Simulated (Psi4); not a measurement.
# A workflow on BBrHS (SMILES S[B]Br)

Aim: a structure relaxation (UBLYP/STO-3G), then vibrational wavenumbers, then the energy (UMP2/def2-TZVPP) of BBrHS. 

The calculation is run with Psi4 1.11.

## 1. The molecule

BBrHS has 4 atoms, charge 0, and is taken as a doublet. SMILES: `S[B]Br`. The shape was changed from the relaxed one by the stated rule. The run starts from this shape.

Bond lengths: S1–B2 1.811 Å, B2–Br3 1.832 Å, S1–H4 1.361 Å. Angles: S1–B2–Br3 125.0°, B2–S1–H4 94.4°.

## 2. A geometry optimisation at UBLYP/STO-3G (density fitting) (run 1)

Input file job.dat:

```
memory 1.6 GB

molecule geom {
  0 2
  S     -0.738376     0.265490    -0.777988
  B      0.493815    -0.115669     0.492935
  Br     0.538160    -1.656230     1.484030
  H     -0.277556     1.527527    -0.996442
}

set basis STO-3G
set reference uks
set geom_maxiter 60

energy_value, wavefunction = opt('blyp', return_wfn=True)
```

On the command line:

```console
$ psi4 -i job.dat -o job.out -n 1
```

job.out:

```text
Psi4 1.11 release

gradient() will perform analytic gradient computation.

   => Loading Basis Set <=

    Name: STO-3G
    Role: ORBITAL
    Keyword: BASIS

         ---------------------------------------------------------
                                   SCF
                              UKS Reference
                        1 Threads,   1525 MiB Core
         ---------------------------------------------------------

  ==> Geometry <==

    Molecular point group: c1
    Full point group: C1

[... 212 lines left out ...]
    Nuclear Repulsion Energy =            177.4813849505101473
[... 320 lines left out ...]
    DFT Exchange-Correlation Energy =    -122.0102030284698174
[... 269 lines left out ...]
    Total Energy =                      -2964.7293130338885021
[... 281 lines left out ...]
 Dipole Z            :          6.9462544           -7.2961409           -0.3498865
[... 382 lines left out ...]
	  Convergence Criteria     1.00e-06 *    3.00e-04 *             o    1.20e-03 *             o
[... 7 lines left out ...]
	    S  -0.9397041683   1.2821619928  -1.5448997044
	    B   0.2481999617   0.9217436450  -0.2878948819
	   Br   0.3521299440  -0.6804124892   0.6892678046
	    H  -0.4748835649   2.5516381278  -1.8320303510

    Final optimized geometry and variables:
    Molecular point group: c1
    Full point group: C1

    Geometry (in Angstrom), charge = 0, multiplicity = 2:

    S           -0.939475008863     1.282265408182    -1.544808773497
    B            0.248415455660     0.921669783139    -0.287806659462
    BR           0.352022360569    -0.680645801002     0.689395704648
    H           -0.475220634891     2.551841885964    -1.832337404420

    Psi4 run time: 0:00:06.98

[set-up sections that repeat, and orbital energies of the middle runs, are left out above]
```

Standard output:

```text
Optimizer: Optimization complete!
```

It took 8.1 s on 1 thread of Intel Xeon 6975P-C (Granite Rapids), shared host; peak memory 0.29 GiB.

The path in brief:

| step | energy from the first frame kept (eV) | largest force (eV/Å) |
| --- | --- | --- |
| 0 | 0.0000 | 1.8367 |
| 1 | -0.0527 | 0.1886 |
| 2 | -0.0502 | 0.4549 |
| 3 | -0.0607 | 0.0346 |
| 4 | -0.0608 | 0.0074 |

After the run. Bond lengths: S1–B2 1.767 Å, B2–Br3 1.880 Å, S1–H4 1.382 Å. Angles: S1–B2–Br3 125.5°, B2–S1–H4 96.3°.

## 3. The harmonic vibrations at UBLYP/STO-3G (density fitting) (run 2)

Input file input.dat:

```
memory 1600 mb

molecule {
  0 2
  S     -0.744043     0.290035    -0.758316
  B      0.443848    -0.070561     0.498686
  Br     0.547455    -1.672876     1.475889
  H     -0.279788     1.559611    -1.045844
  symmetry c1
}

set basis STO-3G
set reference uks
set t 298.15
set rotational_symmetry_number 1

frequency('blyp')
print_variables()
```

On the command line:

```console
$ psi4 -n 1 input.dat output.dat
```

output.dat:

```text
Psi4 1.11 release

         ----------------------------------------------------------
                                   FINDIF
         ----------------------------------------------------------

[... 712 lines left out ...]
  @DF-UKS Final Energy: -2964.72969933221884
[... 806 lines left out ...]
    VV10 Nonlocal Energy =                  0.0000000000000000
[... 858 lines left out ...]
 Dipole Z            :          6.9436583           -7.2933260           -0.3496677
[... 937 lines left out ...]
   @DF-UKS iter   2: -2964.55516726526548    1.27147e-01   1.36154e-02 ADIIS/DIIS
[... 912 lines left out ...]
  "SCF DIPOLE"                   =>      -0.140838350813 ... -0.348708785520 1 by 3
[... 3 lines left out ...]
    Psi4 run time: 0:00:30.42

[set-up sections that repeat, and orbital energies of the middle runs, are left out above]
```

The script printed:

```text
Warning: used thermodynamics relations inappropriate for low-frequency modes: ['232.1681' '438.4314' '597.9914']
```

Wall time 32 s (1 thread of Intel Xeon 6975P-C (Granite Rapids), shared host); peak memory 0.32 GiB.

## 4. A single-point energy at UMP2/def2-TZVPP (density fitting, density fitting for correlation) (run 3)

Input file job.inp:

```
memory 1.6 GB

molecule {
  0 2
  S
  B 1 r2
  Br 2 r3 1 a3
  H 1 r4 2 a4 3 d4

  r2 = 1.766683
  r3 = 1.879647
  a3 = 125.5179
  r4 = 1.382038
  a4 = 96.29559
  d4 = 179.99393
}

set basis def2-TZVPP
set reference uhf
set num_frozen_docc 15

e = energy("mp2")
print_variables()
```

On the command line:

```console
$ psi4 -n 1 job.inp job.out
```

job.out:

```text
Psi4 1.11 release

    SCF Algorithm Type (re)set to DF.

   => Loading Basis Set <=

    Name: DEF2-TZVPP
    Role: ORBITAL
    Keyword: BASIS

         ---------------------------------------------------------
                                   SCF
                              UHF Reference
                        1 Threads,   1525 MiB Core
         ---------------------------------------------------------

  ==> Geometry <==

    Molecular point group: c1
    Full point group: C1

[... 97 lines left out ...]
   @DF-UHF iter   2: -2995.17104976365044   -1.73580e-01   5.00512e-03 ADIIS/DIIS
[... 10 lines left out ...]
   @DF-UHF iter  13: -2995.23776247904652   -1.20826e-09   6.86999e-08 DIIS
[... 57 lines left out ...]
  @DF-UHF Final Energy: -2995.23776247935939
[... 70 lines left out ...]
	 Opposite-Spin Energy      =      -0.3783427400398796 [Eh]
[... 41 lines left out ...]
  "SCS-MP2 TOTAL ENERGY"                 =>   -2995.740499670341
[... 2 lines left out ...]
  Array Variable Map:
  ----------------------------------------------------------------------------
  "CURRENT DIPOLE"                       =>      -0.000030347156 ... -0.296617539483 1 by 3
  "SCF DIPOLE"                           =>      -0.000030347156 ... -0.296617539483 1 by 3
  "SCF TOTAL ENERGIES"                   =>   -2993.182747104682 ... -2995.237762479359 1 by 17

    Psi4 run time: 0:00:02.24
```

Wall time 3 s (1 thread of Intel Xeon 6975P-C (Granite Rapids), shared host); peak memory 0.29 GiB.

## 5. What came out

```
                                                                          quantity             value
                                      run 1, UBLYP/STO-3G: total energy at the end    -2964.72970 Eh
                                                run 1, UBLYP/STO-3G: dipole moment            1.40 D
                           run 1, UBLYP/STO-3G: HOMO energy (highest over α and β)          -1.01 eV
                            run 1, UBLYP/STO-3G: LUMO energy (lowest over α and β)           1.39 eV
                                                         run 1, UBLYP/STO-3G: ⟨S²⟩             0.754
                                   run 2, UBLYP/STO-3G: lowest harmonic wavenumber          232 cm⁻¹
                                  run 2, UBLYP/STO-3G: highest harmonic wavenumber         2754 cm⁻¹
                                            run 2, UBLYP/STO-3G: zero-point energy       36.3 kJ/mol
    run 2, UBLYP/STO-3G: ideal-gas entropy at 298.15 K (symmetry number 1 as used)  69.7 cal/(mol K)
                                              run 3, UMP2/def2-TZVPP: total energy    -2995.76228 Eh
run 3, UMP2/def2-TZVPP: HOMO energy (Hartree–Fock orbitals) (highest over α and β)          -9.29 eV
 run 3, UMP2/def2-TZVPP: LUMO energy (Hartree–Fock orbitals) (lowest over α and β)           1.71 eV
              run 3, UMP2/def2-TZVPP: correlation energy (15 core orbitals frozen)        -524.5 mEh
                                                      run 3, UMP2/def2-TZVPP: ⟨S²⟩             0.759
```

**Reading.** The optimisation (run 1, UBLYP/STO-3G) took 5 steps and changed the energy by -0.061 eV. All 6 modes are real, so the shape is a minimum at this level.
